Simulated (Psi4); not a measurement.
**CBrCl2F (bromodichlorofluoromethane) at TPSSh/cc-pVDZ**

Aim: the vertical singlet–triplet gap of CBrCl2F (bromodichlorofluoromethane) at TPSSh/cc-pVDZ, from 2 runs. 

The results are computed with Psi4 1.11.

3 further runs of the same task are left out: 1 that didn't finish, 2 set aside as unsound or not needed.

### Step 1. The system as given

The species is CBrCl2F (5 atoms), meant as a singlet with charge 0. SMILES: `FC(Cl)(Cl)Br`. The coordinates come from a PBE0-D4/def2-TZVP relaxation.

Bond lengths: F1–C2 1.332 Å, C2–Cl3 1.756 Å, C2–Cl4 1.756 Å, C2–Br5 1.940 Å. Angles: F1–C2–Cl3 108.7°, F1–C2–Cl4 108.7°, F1–C2–Br5 108.1°, Cl3–C2–Cl4 110.6°, Cl3–C2–Br5 110.4°, Cl4–C2–Br5 110.4°.

### Step 2. Energy and gradient at TPSSh/cc-pVDZ

File cbrcl2f.xyz:

```xyz
5
CBrCl2F
F     -0.145400     0.066000     1.392100
C     -0.007200    -0.045400     0.072100
Cl     1.255600    -1.218600    -0.263900
Cl    -1.537300    -0.570800    -0.611000
Br     0.484000     1.695200    -0.630600
```

File run_ase.py:

```python
import numpy as np
from ase.calculators.psi4 import Psi4
from ase.io import read

mol = read('cbrcl2f.xyz')
calc = Psi4(atoms=mol, method='tpssh', basis='cc-pVDZ', memory='1600MB', num_threads=1, charge=0, multiplicity=1, label='psi4-calc')
calc.psi4.set_options({'puream': True, 'e_convergence': 1e-09, 'd_convergence': 1e-08, 'scf_type': 'pk', 'dft_radial_points': 99, 'dft_spherical_points': 590})
mol.calc = calc

forces = mol.get_forces()
print(f'energy: {mol.get_potential_energy():.6f} eV')
print('forces / eV A^-1')
print(np.round(forces, 5))
```

Launch:

```console
python run_ase.py
```

psi4-calc.dat:

```text
[...]
  Running in c1 symmetry.
[...]
  Nuclear repulsion =  527.145335204630442
[...]
  Multiplicity = 1
[...]
  Nalpha       = 42
  Nbeta        = 42
[...]
    Number of basis functions: 91
[...]
   @RKS iter   1: -3632.25769330604726   -1.11176e+00   7.17928e-03 DIIS/ADIIS
[...]
   @RKS iter  11: -3632.40989129101081   -2.77396e-11   7.47925e-09 DIIS
[...]
    Orbital Energies [Eh]
    ---------------------
    Doubly Occupied:
       1A   -482.604419     2A   -101.419590     3A   -101.419581
       4A    -62.322320     5A    -56.110206     6A    -56.106033
       7A    -56.105989     8A    -24.674589     9A    -10.374453
      10A     -9.412677    11A     -9.412628    12A     -8.658917
      13A     -7.162225    14A     -7.162215    15A     -7.150311
      16A     -7.150302    17A     -7.150219    18A     -7.150210
      19A     -6.482735    20A     -6.467435    21A     -6.467317
      22A     -2.601628    23A     -2.597611    24A     -2.597526
      25A     -2.585685    26A     -2.585684    27A     -1.265383
      28A     -0.914924    29A     -0.839672    30A     -0.791177
      31A     -0.644056    32A     -0.536879    33A     -0.524507
      34A     -0.518117    35A     -0.407254    36A     -0.401710
[...]
  @RKS Final Energy: -3632.40989129101081
   => Energetics <=
    Nuclear Repulsion Energy =            527.1453352046304417
    One-Electron Energy =               -6093.4519699952961673
    Two-Electron Energy =                2081.5624637196078766
    DFT Exchange-Correlation Energy =    -147.6657202199524761
    Empirical Dispersion Energy =           0.0000000000000000
    VV10 Nonlocal Energy =                  0.0000000000000000
    Total Energy =                      -3632.4098912910108083
[...]
 Multipole Moments:
 ------------------------------------------------------------------------------------
     Multipole            Electronic (a.u.)      Nuclear  (a.u.)        Total (a.u.)
 ------------------------------------------------------------------------------------
 L = 1.  Multiply by 2.5417464519 to convert [e a0] to [Debye]
 Dipole X            :          2.1090388           -2.0955567            0.0134820
 Dipole Y            :          8.2323183           -8.2301082            0.0022101
 Dipole Z            :         -1.6027832            1.4978529           -0.1049303
 Magnitude           :                                                    0.1058159
[...]
  -Total Gradient:
     Atom            X                  Y                   Z
    ------   -----------------  -----------------  -----------------
       1        0.001314330046    -0.001276669196    -0.012936551426
       2       -0.000889336613    -0.002827733130     0.001771786705
       3       -0.010058884935     0.009155682298     0.002480392684
       4        0.012152795364     0.003995877481     0.005243562739
       5       -0.002515081670    -0.009040789880     0.003422121155
[...]
```

On the terminal:

```text
energy: -98842.907751 eV
forces / eV A^-1
[[-0.06759  0.06565  0.66522]
 [ 0.04573  0.14541 -0.09111]
 [ 0.51725 -0.4708  -0.12755]
 [-0.62492 -0.20548 -0.26963]
 [ 0.12933  0.4649  -0.17597]]
```

Wall time 2.3 min (1 thread of AMD EPYC 7R43 (Zen 3), shared host); peak memory 1.1 GiB.

### Step 3. The triplet

File input.json:

```json
{
 "schema_name": "qcschema_input",
 "schema_version": 1,
 "molecule": {
  "schema_name": "qcschema_molecule",
  "schema_version": 2,
  "symbols": ["F", "C", "Cl", "Cl", "Br"],
  "geometry": [-0.27476618, 0.12472192, 2.63068774, -0.01360603, -0.08579357, 0.13624925, 2.37274012, -2.30282026, -0.49869872, -2.90507597, -1.07865567, -1.15462266, 0.91462744, 3.20346373, -1.19166129],
  "molecular_charge": 0,
  "molecular_multiplicity": 3,
  "fix_symmetry": "c1"
 },
 "driver": "gradient",
 "model": {
  "method": "tpssh",
  "basis": "cc-pVDZ"
 },
 "keywords": {
  "reference": "uks",
  "puream": true,
  "e_convergence": 1e-09,
  "d_convergence": 1e-08,
  "scf_type": "pk",
  "dft_radial_points": 99,
  "dft_spherical_points": 590,
  "maxiter": 200,
  "scf_properties": ["WIBERG_LOWDIN_INDICES", "MULLIKEN_CHARGES", "DIPOLE"]
 }
}
```

Launch:

```console
psi4 --qcschema input.json -n 1 --memory 1600MB
```

stdout (excerpt; [...] marks lines left out):

```text
[...]
  Running in c1 symmetry.
[...]
  Nuclear repulsion =  527.145335332901141
[...]
  Multiplicity = 3
[...]
  Nalpha       = 43
  Nbeta        = 41
[...]
    Number of basis functions: 91
[...]
   @UKS iter   1: -3632.01094655195584   -8.65014e-01   7.63134e-03 DIIS/ADIIS
[...]
   @UKS iter  18: -3632.23159706816023   -4.09273e-12   3.40391e-09 DIIS
[...]
   @S^2 Observed:                2.003606719E+00
[...]
  @UKS Final Energy: -3632.23159706816023
   => Energetics <=
    Nuclear Repulsion Energy =            527.1453353329011406
    One-Electron Energy =               -6092.8045082702356012
    Two-Electron Energy =                2081.1211965965380841
    DFT Exchange-Correlation Energy =    -147.6936207273641344
    Empirical Dispersion Energy =           0.0000000000000000
    VV10 Nonlocal Energy =                  0.0000000000000000
    Total Energy =                      -3632.2315970681602266
[...]
 Multipole Moments:
 ------------------------------------------------------------------------------------
     Multipole            Electronic (a.u.)      Nuclear  (a.u.)        Total (a.u.)
 ------------------------------------------------------------------------------------
 L = 1.  Multiply by 2.5417464519 to convert [e a0] to [Debye]
 Dipole X            :          2.1507066           -2.0955567            0.0551499
 Dipole Y            :          8.4048228           -8.2301083            0.1747146
 Dipole Z            :         -1.6147419            1.4978529           -0.1168890
 Magnitude           :                                                    0.2173240
[...]
  Mulliken Charges: (a.u.)
   Center  Symbol    Alpha    Beta     Spin     Total
       1     F     4.56302  4.56165  0.00138 -0.12467
       2     C     3.20729  2.83284  0.37445 -0.04013
       3    CL     8.62095  8.37125  0.24969  0.00780
[...]
  -Total Gradient:
     Atom            X                  Y                   Z
    ------   -----------------  -----------------  -----------------
       1        0.002477841272    -0.000536197899    -0.020931063559
       2        0.022718718257     0.074879592086    -0.042948398707
       3       -0.030948046695     0.025736187754     0.005520354603
       4        0.036822642611     0.010021895783     0.013939711112
       5       -0.031065506078    -0.110088792447     0.044397760650
[...]
```

The result, in JSON:

```text
{
 "driver": "gradient",
 "model": {
  "method": "tpssh",
  "basis": "cc-pVDZ"
 },
 "success": true,
 "return_result": [0.0024778412718810677, -0.0005361978989400426, -0.02093106355876362, 0.022718718256972935, 0.07487959208597116, -0.042948398707405355, -0.03094804669503777, 0.025736187754305653, 0.005520354602528109, 0.03682264261113653, 0.01002189578324212, 0.013939711112001346, -0.031065506077669995, -0.11008879244712078, 0.04439776065041273],
 "properties": {
  "calcinfo_nbasis": 91,
  "calcinfo_nmo": 91,
  "calcinfo_nalpha": 43,
  "calcinfo_nbeta": 41,
  "calcinfo_natom": 5,
  "nuclear_repulsion_energy": 527.1453353329011,
  "return_energy": -3632.23159706816,
  "return_gradient": [0.0024778412718810677, -0.0005361978989400426, -0.02093106355876362, 0.022718718256972935, 0.07487959208597116, -0.042948398707405355, -0.03094804669503777, 0.025736187754305653, 0.005520354602528109, 0.03682264261113653, 0.01002189578324212, 0.013939711112001346, -0.031065506077669995, -0.11008879244712078, 0.04439776065041273],
  "scf_one_electron_energy": -6092.804508270236,
  "scf_two_electron_energy": 2081.121196596538,
  "scf_xc_energy": -147.69362072736413,
  "scf_dipole_moment": [0.05514988179313818, 0.17471458570265241, -0.11688898844276996],
  "scf_total_energy": -3632.23159706816,
  "scf_total_gradient": [0.0024778412718810677, -0.0005361978989400426, -0.02093106355876362, 0.022718718256972935, 0.07487959208597116, -0.042948398707405355, -0.03094804669503777, 0.025736187754305653, 0.005520354602528109, 0.03682264261113653, 0.01002189578324212, 0.013939711112001346, -0.031065506077669995, -0.11008879244712078, 0.04439776065041273],
  "scf_iterations": 18
 }
}
```

Wall time 3.2 min (1 thread of AMD EPYC 7R43 (Zen 3), shared host); peak memory 1.1 GiB.

### Step 4. Outcome

At TPSSh/cc-pVDZ:

| quantity | value |
| --- | --- |
| singlet: total energy | -3632.40989 Eh |
| singlet: dipole moment | 0.27 D |
| singlet: HOMO energy | -7.88 eV |
| singlet: LUMO energy | -2.05 eV |
| singlet: HOMO–LUMO gap | 5.82 eV |
| singlet: largest force on an atom | 0.711 eV/Å |
| triplet: total energy | -3632.23160 Eh |
| triplet: dipole moment | 0.55 D |
| triplet: HOMO energy (highest over α and β) | -3.19 eV |
| triplet: ⟨S²⟩ | 2.004 |
| triplet: largest force on an atom | 6.310 eV/Å |
| vertical energy of the triplet above the singlet | 4.852 eV |

What this shows: At this shape the triplet lies 4.85 eV (112 kcal/mol) above the singlet. The largest force (singlet) is 0.71 eV/Å: the shape isn't a stationary point for this species at this level.
